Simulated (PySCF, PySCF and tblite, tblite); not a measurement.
# C₅H₆F₂O₄: telling isomers apart by computed NMR, part 4 of 4

PySCF and tblite. Atoms count from 0. Earlier steps stand in the parts before.

## 18. Shieldings, isomer A, conformer 2: B97-D/cc-pVDZ

What the job is given:

```
{"job": {"xc": "B97-D", "basis": "cc-pVDZ", "kind": "nmr", "pop": false}, "charge": 0, "multiplicity": 1}
C      2.143823    -1.184207     0.253019
O      0.784415    -0.805543     0.395266
C      0.303154    -0.029617    -0.621531
O      0.857988     1.279822    -0.614949
C     -0.083666     2.210900    -0.403233
O      0.113239     3.369857    -0.308441
O     -1.312841     1.639363    -0.359299
C     -1.219280     0.240400    -0.450433
C     -1.849971    -0.392839     0.803721
F     -1.863374    -1.736160     0.682778
F     -1.181650    -0.087898     1.925477
H      2.793902    -0.306825     0.251682
H      2.287742    -1.751107    -0.672445
H      2.361998    -1.811043     1.113203
H      0.536309    -0.469757    -1.608760
H     -1.790514    -0.110420    -1.318190
H     -2.888274    -0.042896     0.922227
```

What it wrote:

```text
coarse grid: 15672 points
cycle   1  E = -693.9163777712  dE =  2.101e+00  |g| = 1.471e+00  |ddm| = 8.185e+00
cycle   2  E = -692.3401786035  dE =  1.576e+00  |g| = 3.186e+00  |ddm| = 5.542e+00
cycle   3  E = -694.2188971183  dE = -1.879e+00  |g| = 6.388e-01  |ddm| = 4.143e+00
cycle   4  E = -694.2969705720  dE = -7.807e-02  |g| = 2.024e-01  |ddm| = 9.553e-01
cycle   5  E = -694.3038438767  dE = -6.873e-03  |g| = 5.869e-02  |ddm| = 2.875e-01
cycle   6  E = -694.3045767442  dE = -7.329e-04  |g| = 1.868e-02  |ddm| = 1.102e-01
cycle   7  E = -694.3046446474  dE = -6.790e-05  |g| = 4.909e-03  |ddm| = 2.934e-02
cycle   8  E = -694.3046492023  dE = -4.555e-06  |g| = 1.599e-03  |ddm| = 7.946e-03
final grid: 156312 points
cycle   9  E = -694.3244679060  dE = -5.849e-05  |g| = 1.996e-02  |ddm| = 8.519e-02
cycle  10  E = -694.3243319431  dE =  1.360e-04  |g| = 3.503e-02  |ddm| = 6.350e-02
cycle  11  E = -694.3245289027  dE = -1.970e-04  |g| = 2.934e-03  |ddm| = 4.152e-02
cycle  12  E = -694.3245306179  dE = -1.715e-06  |g| = 8.214e-04  |ddm| = 4.253e-03
cycle  13  E = -694.3245307459  dE = -1.281e-07  |g| = 1.702e-04  |ddm| = 1.156e-03
cycle  14  E = -694.3245307510  dE = -5.095e-09  |g| = 7.444e-05  |ddm| = 2.828e-04
cycle  15  E = -694.3245307520  dE = -1.003e-09  |g| = 1.856e-05  |ddm| = 1.035e-04
cycle  16  E = -694.3245307521  dE = -5.616e-11  |g| = 7.313e-06  |ddm| = 2.940e-05
converged SCF energy = -694.3245307521

GIAO shielding tensors (ppm)
atom      isotropic    diamagn.    paramagn.     s11        s22        s33       span
  0 C      136.947     244.561    -107.615    104.482    115.928    190.430     85.948
  1 O      260.655     394.377    -133.722    206.067    283.606    292.293     86.227
  2 C       91.985     251.676    -159.691     65.488     93.481    116.985     51.498
  3 O      155.720     397.846    -242.125     66.108    183.187    217.866    151.758
  4 C       54.912     258.378    -203.467    -23.394     49.112    139.016    162.410
  5 O       76.137     396.825    -320.687    -59.635    -26.880    314.927    374.561
  6 O      184.045     396.573    -212.527     74.058    195.241    282.837    208.779
  7 C      115.472     258.601    -143.130     95.711    107.949    142.755     47.043
  8 C       79.509     241.258    -161.749     61.488     82.806     94.233     32.745
  9 F      323.783     473.476    -149.693    239.284    326.698    405.367    166.083
 10 F      321.125     476.855    -155.730    248.561    326.331    388.483    139.922
 11 H       27.911      30.321      -2.410     23.432     26.229     34.072     10.641
 12 H       28.576      29.847      -1.270     24.784     26.290     34.656      9.872
 13 H       27.963      29.672      -1.709     24.041     25.877     33.972      9.931
 14 H       26.182      33.558      -7.376     23.631     25.383     29.532      5.901
 15 H       27.694      32.792      -5.098     24.620     27.237     31.226      6.606
 16 H       25.576      26.911      -1.334     23.179     24.151     29.400      6.221
```

Run time: 49 s. Hardware: 1 thread of Arm Neoverse V1, shared host; peak memory 0.75 GiB.

This run: HOMO -6.69 eV, LUMO 0.08 eV; dipole 3.93 D.

## 19. Shieldings, isomer A, conformer 3: B97-D/cc-pVDZ

What the job is given:

```
{"job": {"xc": "B97-D", "basis": "cc-pVDZ", "kind": "nmr", "pop": false}, "charge": 0, "multiplicity": 1}
C     -2.357019    -0.095493    -0.727329
O     -1.065482    -0.515831    -0.303068
C     -0.384994     0.425696     0.431685
O     -0.063726     1.576274    -0.322484
C      1.271325     1.775578    -0.367048
O      1.798037     2.661611    -0.938763
O      1.906907     0.849532     0.378196
C      1.007926    -0.120406     0.853335
C      1.315140    -1.490518     0.218548
F      1.564704    -1.364186    -1.094106
F      2.423019    -2.013679     0.784744
H     -2.285754     0.777311    -1.378157
H     -2.983727     0.140333     0.138123
H     -2.771800    -0.937967    -1.273612
H     -0.986281     0.760399     1.297875
H      1.118009    -0.215613     1.938639
H      0.486717    -2.201010     0.353510
```

What it wrote:

```text
coarse grid: 15672 points
cycle   1  E = -693.9168756964  dE =  2.098e+00  |g| = 1.471e+00  |ddm| = 8.192e+00
cycle   2  E = -692.3088019152  dE =  1.608e+00  |g| = 3.210e+00  |ddm| = 5.598e+00
cycle   3  E = -694.2202956996  dE = -1.911e+00  |g| = 6.327e-01  |ddm| = 4.184e+00
cycle   4  E = -694.2967735544  dE = -7.648e-02  |g| = 2.082e-01  |ddm| = 9.583e-01
cycle   5  E = -694.3040414929  dE = -7.268e-03  |g| = 6.012e-02  |ddm| = 2.905e-01
cycle   6  E = -694.3048156673  dE = -7.742e-04  |g| = 1.938e-02  |ddm| = 1.128e-01
cycle   7  E = -694.3048902717  dE = -7.460e-05  |g| = 5.069e-03  |ddm| = 3.060e-02
cycle   8  E = -694.3048949239  dE = -4.652e-06  |g| = 1.960e-03  |ddm| = 8.277e-03
final grid: 156312 points
cycle   9  E = -694.3260382867  dE = -4.737e-05  |g| = 2.161e-02  |ddm| = 8.456e-02
cycle  10  E = -694.3258674714  dE =  1.708e-04  |g| = 3.863e-02  |ddm| = 7.087e-02
cycle  11  E = -694.3261101444  dE = -2.427e-04  |g| = 3.717e-03  |ddm| = 4.665e-02
cycle  12  E = -694.3261128153  dE = -2.671e-06  |g| = 8.467e-04  |ddm| = 4.938e-03
cycle  13  E = -694.3261129507  dE = -1.354e-07  |g| = 2.076e-04  |ddm| = 1.258e-03
cycle  14  E = -694.3261129577  dE = -7.007e-09  |g| = 8.626e-05  |ddm| = 3.037e-04
cycle  15  E = -694.3261129591  dE = -1.377e-09  |g| = 2.019e-05  |ddm| = 1.267e-04
cycle  16  E = -694.3261129592  dE = -7.321e-11  |g| = 8.695e-06  |ddm| = 3.448e-05
converged SCF energy = -694.3261129592

GIAO shielding tensors (ppm)
atom      isotropic    diamagn.    paramagn.     s11        s22        s33       span
  0 C      136.955     244.326    -107.372    105.200    115.249    190.414     85.214
  1 O      262.512     394.619    -132.107    214.914    278.975    293.648     78.734
  2 C       93.801     252.190    -158.389     68.039     95.799    117.564     49.526
  3 O      159.465     397.809    -238.343     64.574    195.006    218.817    154.243
  4 C       54.891     258.641    -203.750    -23.605     48.820    139.457    163.062
  5 O       75.664     396.977    -321.313    -59.938    -28.689    315.619    375.557
  6 O      190.977     395.510    -204.533     76.666    207.782    288.483    211.817
  7 C      113.785     257.791    -144.006     94.267    109.897    137.191     42.924
  8 C       79.926     247.365    -167.439     57.605     79.900    102.273     44.668
  9 F      326.882     474.091    -147.209    233.340    331.222    416.085    182.745
 10 F      322.509     466.683    -144.174    215.395    333.823    418.310    202.915
 11 H       27.890      30.403      -2.513     23.438     26.345     33.888     10.450
 12 H       28.579      29.579      -1.000     24.904     26.158     34.676      9.772
 13 H       28.059      29.546      -1.486     24.215     25.933     34.030      9.815
 14 H       26.256      33.336      -7.080     23.432     25.436     29.900      6.468
 15 H       27.508      32.625      -5.117     25.719     25.936     30.870      5.151
 16 H       25.506      31.724      -6.218     21.471     27.233     27.813      6.342
```

It took 48 s on 1 thread of Arm Neoverse V1, shared host; peak memory 0.75 GiB.

In short: HOMO -6.76 eV, LUMO 0.05 eV; dipole 5.52 D.

## 20. The ensemble, isomer A: properties at B97-D/cc-pVDZ

What the job is given:

```
{"job": {"study": "conf", "smiles": "CO[C@@H]1OC(=O)O[C@@H]1C(F)F", "search": {"seed": 3905, "n_embed": 90, "ff_keep": 18, "window": 2.5, "nmax": 6, "temps": [250, 298.15, 350], "t_ref": 298.15, "order": 0.001}, "level": {"nmr": {"xc": "B97-D", "basis": "cc-pVDZ"}, "change": "B97-D/cc-pVDZ"}, "kind": "conf"}, "charge": 0, "multiplicity": 1}
C      2.163026    -0.869270     0.561154
O      0.766592    -0.672105     0.380870
C      0.447478     0.212992    -0.624316
O      0.744035     1.547051    -0.253188
C     -0.381764     2.200390     0.102764
O     -0.415397     3.273497     0.589981
O     -1.469103     1.459428    -0.205725
C     -1.089436     0.254118    -0.823913
C     -1.800923    -0.936066    -0.169202
F     -3.119994    -0.879890    -0.433393
F     -1.351688    -2.082803    -0.721261
H      2.654270     0.065992     0.837805
H      2.612588    -1.266949    -0.353298
H      2.253837    -1.593633     1.365849
H      1.002757    -0.005702    -1.549477
H     -1.366767     0.284876    -1.885679
H     -1.656509    -0.979897     0.918219
```

What it wrote:

```text
conformer  sym    E(xTB)   E(DFT)   G(298.15 K)  weight  dipole/D
    1     C1      0.000    0.000    0.000   0.9643    3.956
    2     C1      2.131    3.172    3.136   0.0049    3.929
    3     C1      2.369    2.081    2.040   0.0308    5.519

mean shielding (ppm) by class
class atoms           250 K   298.15 K      350 K
  0 C  0            137.306    137.299    137.291
  1 O  1            260.657    260.685    260.721
  2 C  2             92.924     92.935     92.947
  3 O  3            153.158    153.261    153.401
  4 C  4             53.823     53.842     53.869
  5 O  5             74.146     74.175     74.216
  6 O  6            187.824     187.86    187.901
  7 C  7            114.048    114.049    114.052
  8 C  8             78.044     78.077     78.122
  9 F  9            317.743    317.899    318.114
 10 F  10           321.757    321.767    321.778
 11 H  11,12,13      28.206     28.205     28.205
 12 H  14            26.478     26.473     26.467
 13 H  15            27.743      27.74     27.735
 14 H  16            25.643     25.641     25.638
```

It took 2.4 min on 1 thread of Arm Neoverse V1, shared host. This counts the runs that the step sums up.

Against the first level, at 298 K (shifts, ppm; largest changes first):

```
atoms  wB97X-D/6-31G*  B97-D/cc-pVDZ  change
   O1            46.3           78.8   +32.6
   O6           124.3          151.7   +27.4
   O3           159.8          186.3   +26.4
  F10          -134.2         -148.4   -14.1
   F9          -130.8         -144.5   -13.7
   O5           261.0          265.4    +4.4
   C2            97.7          101.3    +3.7
   C8           113.2          116.2    +3.0
   C7            77.2           80.2    +3.0
   C0            55.7           57.0    +1.3
```

Weights: from PBE0/def2-SVP energies 1: 96 %, 2: 1 %, 3: 4 %; from B97-D/cc-pVDZ energies 1: 96 %, 2: 0 %, 3: 3 % (with a dispersion term where the level has one and the same thermal terms, so they don't follow from the SCF energies alone). Times: 2.6 min and 2.4 min.

## 21. The test of assignment

What the job is given:

```
{"job": {"study": "set", "relation": "diastereomers", "members": [{"smiles": "[CH3:1][O:2][C@@H:3]1[O:4][C:5](=[O:6])[O:7][C@@H:8]1[CH:9]([F:10])[F:11]"}, {"smiles": "[CH3:1][O:2][C@H:3]1[O:4][C:5](=[O:6])[O:7][C@@H:8]1[CH:9]([F:10])[F:11]"}], "charge": 0, "search": {"seed": 3905, "n_embed": 90, "ff_keep": 18, "window": 2.5, "nmax": 6, "temps": [250, 298.15, 350], "t_ref": 298.15, "order": 0.001}, "level": {"nmr": {"xc": "wB97X-D", "basis": "6-31G*"}, "sp": {"xc": "PBE0", "basis": "def2-SVP"}}, "dp4": {"C": [2.5, 10], "H": [0.2, 10]}, "second_levels": [{"nmr": {"xc": "B97-D", "basis": "cc-pVDZ"}, "wide": true, "change": "B97-D/cc-pVDZ"}], "kind": "set"}, "charge": 0, "multiplicity": 1}
C      2.163026    -0.869270     0.561154
O      0.766592    -0.672105     0.380870
C      0.447478     0.212992    -0.624316
O      0.744035     1.547051    -0.253188
C     -0.381764     2.200390     0.102764
O     -0.415397     3.273497     0.589981
O     -1.469103     1.459428    -0.205725
C     -1.089436     0.254118    -0.823913
C     -1.800923    -0.936066    -0.169202
F     -3.119994    -0.879890    -0.433393
F     -1.351688    -2.082803    -0.721261
H      2.654270     0.065992     0.837805
H      2.612588    -1.266949    -0.353298
H      2.253837    -1.593633     1.365849
H      1.002757    -0.005702    -1.549477
H     -1.366767     0.284876    -1.885679
H     -1.656509    -0.979897     0.918219
```

What it wrote:

```text
isomer  G rel   conformers  SMILES
A     1.708      3   CO[C@@H]1OC(=O)O[C@@H]1C(F)F
B     0.000      2   CO[C@H]1OC(=O)O[C@@H]1C(F)F

signals of isomer A at the second level: probabilities [0.78176, 0.21824]
```

The 2 candidates (diastereomers), with energies and dipoles from their ensembles above, at 298 K; shieldings at wB97X-D/6-31G*:

```
isomer                        SMILES  conformers    ΔE    ΔG  μ rms (D)
     A  CO[C@@H]1OC(=O)O[C@@H]1C(F)F           3  1.63  1.71       4.38
     B   CO[C@H]1OC(=O)O[C@@H]1C(F)F           2  0.00  0.00       3.85
```

Energies in kcal/mol.

The signals of isomer A, computed at a second level (B97-D/cc-pVDZ), stand in for a spectrum. The test takes 5 C values, 4 H values (hydrogens on carbon alone). Each candidate's shieldings are matched to them by assigned atoms (like hydrogens of one group may swap) by a straight-line fit, or by a shift alone where signals are few or close (slope 1; a small slope inflates the errors), and the errors are weighed by Student-t tails (C: width 2.5 ppm, H: width 0.2 ppm).

```
candidate  C slope  C mean error  C largest  H slope  H mean error  H largest  P(C)  P(H)  P(all)
        A     1.02           1.5        2.1     0.99          0.07       0.10  63.9  66.9    78.2
        B     1.01           1.7        2.2     1.00          0.10       0.15  36.1  33.1    21.8
```

Errors in ppm, probabilities in per cent.

## 22. Results

What follows sums up all 4 parts.

```
                                      quantity                                                value
                          conformers, isomer A  3; the first in weight is no. 1 (C1), 96 % at 298 K
             root-mean-square dipole, isomer A                                               4.38 D
averaged ¹³C shifts, isomer A (wB97X-D/6-31G*)                   141.6, 113.2, 97.7, 77.2, 55.7 ppm
 averaged ¹H shifts, isomer A (wB97X-D/6-31G*)                           6.34, 5.40, 4.33, 3.72 ppm
averaged ¹⁹F shifts, isomer A (wB97X-D/6-31G*)                                   -130.8, -134.2 ppm
                          conformers, isomer B  2; the first in weight is no. 1 (C1), 96 % at 298 K
             root-mean-square dipole, isomer B                                               3.85 D
averaged ¹³C shifts, isomer B (wB97X-D/6-31G*)                   141.6, 112.9, 97.7, 80.5, 55.3 ppm
 averaged ¹H shifts, isomer B (wB97X-D/6-31G*)                           6.25, 5.69, 4.31, 3.72 ppm
averaged ¹⁹F shifts, isomer B (wB97X-D/6-31G*)                                   -135.5, -136.5 ppm
                         lowest in free energy                                             isomer B
                  signals of A (B97-D/cc-pVDZ)                                     best fit A, 78 %
```

In words: At 298 K conformer 1 holds 96 % of the ensemble for isomer A (98 % at 250 K, 93 % at 350 K). At 298 K conformer 1 holds 96 % of the ensemble for isomer B (98 % at 250 K, 93 % at 350 K). Going from wB97X-D/6-31G* to B97-D/cc-pVDZ moves O1 of isomer A most, by 32.6 ppm; the energies behind both averages, dispersion terms included where typed, rank the same conformer first. The test names the right isomer, A, with 78 %, which is no clear verdict. The stand-in spectrum is computed, so it shares geometries and errors with the candidates; a measured one would test harder.
